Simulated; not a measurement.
# CuRe3: one candidate of a structure search, part 2 of 3

Where does this trial cell of CuRe3 go when cell and atoms are let free?

DFT PBE, scalar-relativistic, plane waves, PAW. Earlier steps stand in the parts before.

## (4) Final relaxation

The end of the coarse run is made exact in the group found at a tolerance of 0.06 Å and reduced to its primitive cell.

input.yaml reads:

```yaml
crystal:
  lattice:
    - [3.8405442317, 0.0, 0.0]
    - [0.0, 3.8405442317, 0.0]
    - [0.0, 0.0, 3.8405442317]
  atoms:
    - { symbol: Cu, position: [0.0, 0.0, 0.0] }
    - { symbol: Re, position: [0.0, 0.5, 0.5] }
    - { symbol: Re, position: [0.5, 0.0, 0.5] }
    - { symbol: Re, position: [0.5, 0.5, 0.0] }
basis:
  ecutwfc: 420
kpoints:
  mp_grid: { grid: [12, 12, 12] }
hamiltonian:
  xc: pbe
scf:
  occupations: { method: gaussian, width: 0.1 }
output:
  forces: true
  stress: true
  eigenvalues: true
  write_density: true
  write_potential: true
  elf: true
  volumetric_format: npy
relax:
  adjacent_minimum: "off"
  f_tol: 0.01
  max_steps: 80
  cell: { stress_tol: 0.05 }
```

Run with:

```console
> dft run input.yaml --threads 1 --pin off --max-ram 2048MiB --backend cpu --events-out ev --progress --plain --runs-dir out
```

Output:

```text
Warning: RAYON_NUM_THREADS=1 ignored (pool sized by the plan → 1); use --threads N
Engine: dft, aarch64-unknown-linux-gnu
Pseudopotentials: kind: paw
Pseudopotential: Cu, paw, valence charge 19, recommended cutoff 420 eV (normal), Cu.paw
Pseudopotential: Re, paw, valence charge 15, recommended cutoff 420 eV (normal), Re.paw
Functional definition: PBE
  parameter kappa = 0.804
  parameter beta = 0.06672455060314922
  exchange = pbe_x(kappa = kappa, mu = beta*pi^2/3)
  correlation = pbe_c(beta = beta)
Crystal: 4 atoms, lattice volume = 56.647 Å³
Basis set: ecut = 420 eV, 1141 PW (Γ), exchange–correlation on 54×54×54 points (8 copies of the dense FFT grid, shifted against one another)
Bands: 39, of which v1, the nominal top of the filled ones, is band 32 counted from 1 (31 counted from 0)
Symmetry: 48 space group operations
Space group: Pm-3m (ITA 221), of the structure as read, at distance tolerance 3.8e-5 Å
k-points: 84 of 1728
Non-local potential: Cu, projectors of the file, l = 0: 3, l = 1: 2, l = 2: 3, l = 3: 1
Non-local potential: Re, projectors of the file, l = 0: 3, l = 1: 2, l = 2: 2, l = 3: 1
PAW form: soft (Blöchl's): semilocal exchange-correlation on the pseudo side does not see the compensation charge
PAW one-centre angular grid: Cu, 590 points (default); XC on 64 Gauss nodes
PAW one-centre angular grid: Re, 590 points (default); XC on 64 Gauss nodes
Initial density: superposition of atomic densities (neutral atoms: chi_scale 0, normalization atom), corrected by the library's trained network
Initial wavefunctions: pseudopotential atomic-orbital guess
Functional: x = pbe(κ = 0.804, μ = 0.2195149727645171), c = pbe(β = 0.06672455060314922)
SCF iter   1: F=—  HF=-39228.295862 eV  |F-HF|=—  |Δ(HF+E_count)|=         —  Δρ=1.41e-2  dr2=8.05e-2  ethr=1.77e-3  ⟨swp⟩=5.2  Hψ=10742  notcnv=0
preconditioner: auto → Kerker (q_TF=auto, 2.784 Å⁻¹)  [metal: Δε(μ)=0.015 eV  Ē_g=5.929 eV  σ=0.100 eV  W_gap=0.08  n_scr=18 (ndim 8)  ℏωp=27.9 eV  f_vac=0.000  D(μ)=3.56/eV (n_scr^D=32)]
SCF iter   2: F=—  HF=-39228.290501 eV  |F-HF|=—  |Δ(HF+E_count)|=   5.36e-3  Δρ=3.45e-3  dr2=6.35e-3  ethr=1.26e-4  ⟨swp⟩=2.0  Hψ=5123  notcnv=0  defer=4
SCF iter   3: F=—  HF=-39228.289706 eV  |F-HF|=—  |Δ(HF+E_count)|=   7.95e-4  Δρ=2.46e-3  dr2=3.62e-3  ethr=9.93e-6  ⟨swp⟩=1.4  Hψ=3713  notcnv=0  defer=4
SCF iter   4: F=—  HF=-39228.289204 eV  |F-HF|=—  |Δ(HF+E_count)|=   5.02e-4  Δρ=3.68e-4  dr2=9.38e-5  ethr=5.66e-6  ⟨swp⟩=1.2  Hψ=3265  notcnv=0  defer=4
SCF iter   5: F=—  HF=-39228.289222 eV  |F-HF|=—  |Δ(HF+E_count)|=   1.85e-5  Δρ=1.34e-4  dr2=9.24e-6  ethr=1.47e-7  ⟨swp⟩=2.0  Hψ=5787  notcnv=0  defer=4
SCF iter   6: F=—  HF=-39228.289197 eV  |F-HF|=—  |Δ(HF+E_count)|=   2.57e-5  Δρ=2.23e-5  dr2=3.38e-7  ethr=1.44e-8  ⟨swp⟩=2.0  Hψ=4478  notcnv=0  defer=4
SCF iter   7: F=-39228.289197 eV  HF=-39228.289197 eV  |F-HF|=2.47e-9  |Δ(HF+E_count)|=   8.57e-8  Δρ=4.92e-6  dr2=1.03e-8  ethr=1.56e-10  ⟨swp⟩=10.8  Hψ=21346  notcnv=0
SCF 1 converged in 7 iterations: F = -39228.289197 eV  dr2 = 1.03e-8
relax step   1: F+E_penalty+E_count = -39228.28919665 eV  Δ(F+E_penalty+E_count) = +0.000e0 eV  max|allowed force component| = 3.293e-29 eV/Å  Δτ_max = 0.0000 Å  P = +0.609 GPa  Ω = 56.647 Å³  (7 SCF iters, dr2 threshold 1.00e-7 eV, accepted)
Crystal: 4 atoms, lattice volume = 56.921 Å³
Initial density: handed on by an earlier stage of this run
Initial wavefunctions: those handed on with the density
iter 1 solved again at ethr=4.09e-6 eV; its pass at ethr=3.10e-3 eV (dr2=2.62e-3 eV) is discarded
SCF iter   1: F=—  HF=-39228.289068 eV  |F-HF|=—  |Δ(HF+E_count)|=         —  Δρ=2.32e-3  dr2=2.71e-3  ethr=4.09e-6  ⟨swp⟩=1.6  Hψ=10532  notcnv=0
preconditioner: auto → Kerker (q_TF=auto, 2.782 Å⁻¹)  [metal: Δε(μ)=0.016 eV  Ē_g=5.945 eV  σ=0.100 eV  W_gap=0.09  n_scr=18 (ndim 8)  ℏωp=27.8 eV  f_vac=0.000  D(μ)=3.76/eV (n_scr^D=32)]
SCF iter   2: F=—  HF=-39228.288794 eV  |F-HF|=—  |Δ(HF+E_count)|=   2.74e-4  Δρ=4.25e-4  dr2=2.04e-4  ethr=4.09e-6  ⟨swp⟩=2.0  Hψ=3622  notcnv=0
SCF iter   3: F=—  HF=-39228.288719 eV  |F-HF|=—  |Δ(HF+E_count)|=   7.49e-5  Δρ=3.32e-4  dr2=1.07e-4  ethr=3.19e-7  ⟨swp⟩=2.0  Hψ=3870  notcnv=0
SCF iter   4: F=—  HF=-39228.288705 eV  |F-HF|=—  |Δ(HF+E_count)|=   1.37e-5  Δρ=7.97e-5  dr2=3.50e-6  ethr=1.67e-7  ⟨swp⟩=2.0  Hψ=3795  notcnv=0
iter 5 did not close the SCF: its close was put off for the readings that it lacked (scf_convergence_deferred on its scf_iter line)
SCF iter   5: F=-39228.288706 eV  HF=-39228.288706 eV  |F-HF|=1.63e-7  |Δ(HF+E_count)|=   1.04e-6  Δρ=1.92e-5  dr2=3.68e-7  ethr=5.47e-9  ⟨swp⟩=2.0  Hψ=5688  notcnv=0
SCF iter   6: F=-39228.288706 eV  HF=-39228.288706 eV  |F-HF|=6.24e-9  |Δ(HF+E_count)|=   1.02e-8  Δρ=2.90e-6  dr2=6.53e-9  ethr=5.75e-10  ⟨swp⟩=6.1  Hψ=19693  notcnv=0
SCF 2 converged in 6 iterations: F = -39228.288706 eV  dr2 = 6.53e-9
relax step   2: F+E_penalty+E_count = -39228.28870642 eV  Δ(F+E_penalty+E_count) = +4.902e-4 eV  max|allowed force component| = 7.889e-30 eV/Å  Δτ_max = 0.0000 Å  P = -0.879 GPa  Ω = 56.921 Å³  energy of the carried Pulay correction = -2.527e-4 eV  (6 SCF iters, dr2 threshold 4.00e-7 eV, rejected (line search))
Crystal: 4 atoms, lattice volume = 56.759 Å³
iter 1 solved again at ethr=1.42e-6 eV; its pass at ethr=3.10e-3 eV (dr2=9.09e-4 eV) is discarded
SCF iter   1: F=—  HF=-39228.289449 eV  |F-HF|=—  |Δ(HF+E_count)|=         —  Δρ=1.38e-3  dr2=9.52e-4  ethr=1.42e-6  ⟨swp⟩=1.6  Hψ=10302  notcnv=0
preconditioner: auto → Kerker (q_TF=auto, 2.783 Å⁻¹)  [metal: Δε(μ)=0.007 eV  Ē_g=5.951 eV  σ=0.100 eV  W_gap=0.04  n_scr=18 (ndim 8)  ℏωp=27.9 eV  f_vac=0.000  D(μ)=3.70/eV (n_scr^D=32)]
SCF iter   2: F=—  HF=-39228.289355 eV  |F-HF|=—  |Δ(HF+E_count)|=   9.49e-5  Δρ=2.58e-4  dr2=7.35e-5  ethr=1.42e-6  ⟨swp⟩=2.0  Hψ=3618  notcnv=0
SCF iter   3: F=—  HF=-39228.289309 eV  |F-HF|=—  |Δ(HF+E_count)|=   4.57e-5  Δρ=1.94e-4  dr2=3.66e-5  ethr=1.15e-7  ⟨swp⟩=2.2  Hψ=3889  notcnv=0
SCF iter   4: F=—  HF=-39228.289307 eV  |F-HF|=—  |Δ(HF+E_count)|=   1.48e-6  Δρ=4.49e-5  dr2=1.23e-6  ethr=5.72e-8  ⟨swp⟩=2.0  Hψ=3778  notcnv=0
SCF iter   5: F=—  HF=-39228.289304 eV  |F-HF|=—  |Δ(HF+E_count)|=   3.01e-6  Δρ=9.02e-6  dr2=9.11e-8  ethr=1.93e-9  ⟨swp⟩=2.0  Hψ=5696  notcnv=0
SCF iter   6: F=—  HF=-39228.289304 eV  |F-HF|=—  |Δ(HF+E_count)|=   6.14e-9  Δρ=1.86e-6  dr2=3.03e-9  ethr=1.42e-10  ⟨swp⟩=2.0  Hψ=4502  notcnv=0
SCF iter   7: F=—  HF=-39228.289304 eV  |F-HF|=—  |Δ(HF+E_count)|=  7.86e-10  Δρ=4.23e-7  dr2=8.19e-11  ethr=4.74e-12  ⟨swp⟩=2.1  Hψ=5762  notcnv=0
SCF iter   8: F=-39228.289304 eV  HF=-39228.289304 eV  |F-HF|=7.28e-12  |Δ(HF+E_count)|=  2.18e-11  Δρ=7.73e-8  dr2=3.46e-12  ethr=1.00e-12  ⟨swp⟩=5.0  Hψ=13023  notcnv=0
SCF 3 converged in 8 iterations: F = -39228.289304 eV  dr2 = 3.46e-12
relax step   3: F+E_penalty+E_count = -39228.28930436 eV  Δ(F+E_penalty+E_count) = -1.077e-4 eV  max|allowed force component| = 1.420e-29 eV/Å  Δτ_max = 0.0000 Å  P = -0.003 GPa  Ω = 56.759 Å³  energy of the carried Pulay correction = -1.032e-4 eV  (8 SCF iters, accepted)
Initial wavefunctions: pseudopotential atomic-orbital guess (no wavefunctions were taken with the density)
iter 1 solved again at ethr=5.07e-8 eV; its pass at ethr=3.10e-3 eV (dr2=3.25e-5 eV) is discarded
SCF iter   1: F=—  HF=-39228.289417 eV  |F-HF|=—  |Δ(HF+E_count)|=         —  Δρ=6.16e-6  dr2=3.11e-9  ethr=5.07e-8  ⟨swp⟩=3.1  Hψ=19483  notcnv=0
eigensolver tolerance schedule: the retry pair's looser diagonalisation over-reported the residual by 10443.22 of it (diagonalisation noise at 0.21 of the residual, at the tolerance the schedule requests for it); recorded, not acted on — ethr = c·dr2/N_el stays at c = 1.0e-1
preconditioner: auto → Kerker (q_TF=auto, 2.783 Å⁻¹)  [metal: Δε(μ)=0.006 eV  Ē_g=5.956 eV  σ=0.100 eV  W_gap=0.03  n_scr=18 (ndim 8)  ℏωp=27.9 eV  f_vac=0.000  D(μ)=3.72/eV (n_scr^D=32)]
SCF iter   2: F=—  HF=-39228.289389 eV  |F-HF|=—  |Δ(HF+E_count)|=   2.79e-5  Δρ=3.29e-6  dr2=1.11e-9  ethr=4.86e-12  ⟨swp⟩=3.0  Hψ=7055  notcnv=0
iter 3 did not close the SCF: its close was put off for the readings that it lacked (scf_convergence_deferred on its scf_iter line)
SCF iter   3: F=-39228.289389 eV  HF=-39228.289389 eV  |F-HF|=7.28e-12  |Δ(HF+E_count)|=  1.16e-10  Δρ=6.18e-7  dr2=3.29e-11  ethr=1.73e-12  ⟨swp⟩=2.8  Hψ=5408  notcnv=0
iter 4 did not close the SCF: its close was put off for the readings that it lacked (scf_convergence_deferred on its scf_iter line)
SCF iter   4: F=-39228.289389 eV  HF=-39228.289389 eV  |F-HF|=7.28e-12  |Δ(HF+E_count)|=  7.28e-12  Δρ=1.40e-7  dr2=7.75e-12  ethr=1.00e-12  ⟨swp⟩=1.1  Hψ=3288  notcnv=0
iter 5 did not close the SCF: its close was put off for the readings that it lacked (scf_convergence_deferred on its scf_iter line)
SCF iter   5: F=-39228.289389 eV  HF=-39228.289389 eV  |F-HF|=0.00e0  |Δ(HF+E_count)|=  2.18e-11  Δρ=7.50e-8  dr2=9.97e-13  ethr=1.00e-12  ⟨swp⟩=1.0  Hψ=3276  notcnv=0
iter 6 did not close the SCF: its close was put off for the readings that it lacked (scf_convergence_deferred on its scf_iter line)
SCF iter   6: F=-39228.289389 eV  HF=-39228.289389 eV  |F-HF|=2.91e-11  |Δ(HF+E_count)|=    0.00e0  Δρ=2.02e-8  dr2=1.09e-13  ethr=1.00e-12  ⟨swp⟩=1.0  Hψ=3276  notcnv=0
SCF iter   7: F=-39228.289389 eV  HF=-39228.289389 eV  |F-HF|=0.00e0  |Δ(HF+E_count)|=  7.28e-12  Δρ=6.30e-9  dr2=1.06e-14  ethr=1.00e-12  ⟨swp⟩=2.2  Hψ=9426  notcnv=0
SCF 4 converged in 7 iterations: F = -39228.289389 eV  dr2 = 1.06e-14
relax step   4: F+E_penalty+E_count = -39228.28938943 eV  Δ(F+E_penalty+E_count) = -8.508e-5 eV  max|allowed force component| = 2.541e-29 eV/Å  Δτ_max = 0.0000 Å  P = -0.003 GPa  Ω = 56.759 Å³  stress off target by 2.94e-3 GPa  SCF on the basis re-selected at this cell (its energy is not comparable with the rows above)  (7 SCF iters)
basis re-selected at this cell: Δ(F+E_penalty+E_count) = -8.508e-5 eV, ΔP = +0.000 GPa vs the last step (what re-selecting the basis moved, of the pressure what is left beyond the Pulay correction that the steps carried, after the strain that the cell walked since its last selection, with what the two solves' SCF thresholds leave and, on support functions, any second-order correction that the steps lacked; it is no measure of the basis error at this ecutwfc). This SCF's stress stands 2.94e-3 GPa from its target on what of the cell is left free (relax.cell.stress_tol is 5.00e-2 GPa) and its largest allowed force component is 2.54e-29 eV/Å (relax.f_tol is 1.00e-2 eV/Å): within both
SCF converged after 7 iterations
Free energy (F): -39228.289389 eV
Harris-Foulkes:  -39228.289389 eV  (|F-HF|=0.00e0)
Internal energy: -39228.270806 eV  (E = F + TS)
E sigma→0 (E₀):  -39228.280098 eV
Entropy (-TS):   -0.018583 eV (-4.646 meV/atom)
Fermi energy:    22.785000 eV
--- Per-component energies (eV) ---
  E_band       = -564.528058
  E_kinetic    = 1919.273420
  E_local      = -6675.891817  (includes V_loc(G=0)·N_el)
  E_nonlocal   = 528.951283
  E_hartree    = 2779.461998
  E_xc         = -1301.193529
  E_vxc        = -1027.552285  (∫ρ·V_xc dr)
  E_paw        = -27632.493719  (= ΣΔE_a)
  E_vpaw       = -868.232686  (= ΣTr[D̂ρ^β])
  E_aug_tail   = 0.000026  (compensation charges beyond the density's cutoff)
  E_ewald      = -8846.378468
  E_smearing   = -0.018583  (= −TS)
  E_closure    = -0.000000  (closes the sum)
  Σ components = -39228.289389   (vs F -39228.289389, Δ=0.00e0)
--- Forces (eV/Å), atoms counted from 1 ---
  atom   1  Cu    -0.00000000     0.00000000     0.00000000
  atom   2  Re    -0.00000000     0.00000000     0.00000000
  atom   3  Re    -0.00000000     0.00000000     0.00000000
  atom   4  Re    -0.00000000    -0.00000000    -0.00000000
  max |Σ_I F_I| component: 1.02e-28 eV/Å
--- Stress (GPa, compression-positive) ---
       -0.002944       0.000000       0.000000
        0.000000      -0.002944       0.000000
        0.000000       0.000000      -0.002944
  P = ⅓ Tr σ = -0.0029 GPa (-0.029 kbar)
--- Band table (eV; the first three rows and the last of 84) ---
  k-point 0: bands = ["-91.0654", "-57.6693", "-57.5331", "-57.5331", "-48.4111", "-48.4111", "-48.4111", "-19.9632", "-19.9632", "-19.9632", "-19.4043", "-19.4043", "-19.4043", "-19.0575", "-19.0575", "-19.0575", "12.4119", "15.3563", "16.3658", "16.3658", "16.8017", "16.8017", "16.8017", "19.3380", "19.3380", "19.3380", "20.4192", "20.4192", "23.3967", "23.3967", "23.3967", "24.4825", "24.4825", "24.4825", "24.9703", "24.9703", "26.4792", "27.2950", "27.2950"]
  k-point 1: bands = ["-91.0654", "-57.6672", "-57.5351", "-57.5330", "-48.4110", "-48.4110", "-48.4110", "-19.9546", "-19.9546", "-19.9497", "-19.4071", "-19.4071", "-19.4054", "-19.0748", "-19.0642", "-19.0642", "12.5151", "15.4343", "16.3947", "16.4435", "16.8422", "16.8623", "16.8623", "19.2978", "19.3660", "19.3660", "20.3527", "20.4394", "22.9769", "22.9769", "23.3509", "24.1384", "24.6957", "24.6957", "24.8512", "24.9625", "26.3192", "27.2955", "27.3454"]
  k-point 2: bands = ["-91.0654", "-57.6613", "-57.5411", "-57.5330", "-48.4110", "-48.4110", "-48.4110", "-19.9299", "-19.9299", "-19.9100", "-19.4160", "-19.4160", "-19.4087", "-19.1252", "-19.0825", "-19.0825", "12.8184", "15.6566", "16.4715", "16.6650", "16.9620", "17.0412", "17.0412", "19.1772", "19.4402", "19.4402", "20.1531", "20.5040", "22.2674", "22.2674", "23.2304", "23.3819", "24.4009", "24.6674", "24.6674", "24.9247", "25.8746", "27.2971", "27.7323"]
  k-point 83: bands = ["-91.0654", "-57.5779", "-57.5779", "-57.5779", "-48.4112", "-48.4112", "-48.4112", "-20.2642", "-19.8844", "-19.8844", "-19.8844", "-19.0969", "-19.0969", "-19.0969", "-19.0834", "-19.0834", "15.4035", "16.0348", "16.0348", "16.0348", "18.7706", "18.7706", "19.1481", "19.1481", "19.1481", "20.3548", "20.3548", "20.3548", "21.9184", "21.9184", "21.9184", "22.9106", "23.0623", "23.0623", "23.0623", "24.1393", "24.1393", "26.5172", "26.5172"]
--- Relaxed structure (3 steps of the walk, 2 accepted, 1 SCFs on fresh bases) ---
  F+E_penalty+E_count = -39228.28938943 eV   max|allowed force component| = 2.541e-29 eV/Å   (the final SCF, on the basis selected at the relaxed cell)
  cell:  # Å, volume = 56.7590 Å³
    - [3.843069437597168, 6.419766481290786e-35, 6.419766481290786e-35]
    - [6.419766481290786e-35, 3.843069437597168, 0.0]
    - [6.419766481290786e-35, 0.0, 3.843069437597168]
  atoms:
    - { symbol: Cu, position: [-1.7136674973842932e-47, 1.4698122784582625e-48, 1.6034315764999234e-48] }
    - { symbol: Re, position: [2.3386691213306712e-48, 0.49999999999999994, 0.49999999999999994] }
    - { symbol: Re, position: [0.49999999999999994, -2.392124415532515e-48, 0.49999999999999994] }
    - { symbol: Re, position: [0.49999999999999994, 0.49999999999999994, -2.6741010924472417e-48] }
```

It took 49 s on 1 thread of Arm Neoverse V1, shared host; peak memory 0.43 GiB.

Relaxation path:

| step | energy from step 1 (eV/cell) | largest force component (eV/Å) | pressure (GPa) | volume (Å³) |
| --- | --- | --- | --- | --- |
| 1 | 0.0000 | 0.0000 | 0.61 | 56.65 |
| 2 | 0.0005 | 0.0000 | -0.88 | 56.92 |
| 3 | -0.0001 | 0.0000 | 0.00 | 56.76 |
| 4 | -0.0002 | 0.0000 | 0.00 | 56.76 |

Step 1 is the start. Step 4 repeats the geometry before it on a plane-wave basis chosen anew for that cell, so its energy need not be comparable with the rows above. Step 2 was tried and not accepted.

|  | before | after | change |
| --- | --- | --- | --- |
| a (Å) | 3.841 | 3.843 | +0.1 % |
| b (Å) | 3.841 | 3.843 | +0.1 % |
| c (Å) | 3.841 | 3.843 | +0.1 % |
| volume (Å³/atom) | 14.16 | 14.19 | +0.2 % |
| shortest distance (Å) | 2.716 | 2.717 | +0.1 % |
| space group (0.01 Å) | Pm-3m | Pm-3m | same |

Forces and stress were held to the start's 48 operations: a distortion of lower symmetry was not tested.

Density in a lattice plane of the grid's cell (edges 3.84 and 3.84 Å, at 0.000 of the third edge), which holds Cu and Re.

Values in e/Å³, 12 rows by 12 columns:
```
28.14 12.37  2.07  0.39  0.25  0.21  0.21  0.21  0.25  0.39  2.07 12.37
 3.62  2.07  0.67  0.33  0.28  0.30  0.33  0.30  0.28  0.33  0.67  2.07
 0.47  0.39  0.33  0.31  0.40  0.64  0.83  0.64  0.40  0.31  0.33  0.39
 0.24  0.25  0.28  0.40  1.04  2.54  3.63  2.54  1.04  0.40  0.28  0.25
 0.19  0.21  0.30  0.64  2.54  5.55  6.65  5.55  2.54  0.64  0.30  0.21
 0.17  0.21  0.33  0.83  3.63  6.65  6.39  6.65  3.63  0.83  0.33  0.21
 0.19  0.21  0.30  0.64  2.54  5.55  6.65  5.55  2.54  0.64  0.30  0.21
 0.24  0.25  0.28  0.40  1.04  2.54  3.63  2.54  1.04  0.40  0.28  0.25
 0.47  0.39  0.33  0.31  0.40  0.64  0.83  0.64  0.40  0.31  0.33  0.39
 3.62  2.07  0.67  0.33  0.28  0.30  0.33  0.30  0.28  0.33  0.67  2.07
28.14 12.37  2.07  0.39  0.25  0.21  0.21  0.21  0.25  0.39  2.07 12.37
69.75 28.14  3.62  0.47  0.24  0.19  0.17  0.19  0.24  0.47  3.62 28.14
```
Columns run along the first of these edges and rows up along the second, over one cell in 12 and 12 even steps from the bottom left corner. Atoms in the plane (fractional): Cu at (1.00, 0.00), Re at (0.50, 0.50).

ELF in the same plane.

Ten even steps from '0' (0.16) to '9' (0.93):
```
985200001111111110000258
542100001111111110000124
110000011111111111000001
000001111000000011110000
000011100001210000111000
000111000134543100011100
111110002467776420001111
111110024677677642001111
111111146764346764111111
111111246753035764211111
111111146764346764111111
111110024677677642001111
111110002467776420001111
000111000134543100011100
000011100001210000111000
000001111000000011110000
110000011111111111000001
542100001111111110000124
985200001111111110000258
996310000111111100001369
```
Columns run along the first of these edges and rows up along the second, over one cell in 24 and 20 even steps from the bottom left corner. Atoms in the plane (fractional): Cu at (1.00, 0.00), Re at (0.50, 0.50).

Both are smooth fields of the valence electrons: close to the nuclei they are not physical.

The highest ELF values outside the cores: 0.46 between the atoms, 1.6 Å from Re.

(Part 2 of 3 ends here.)
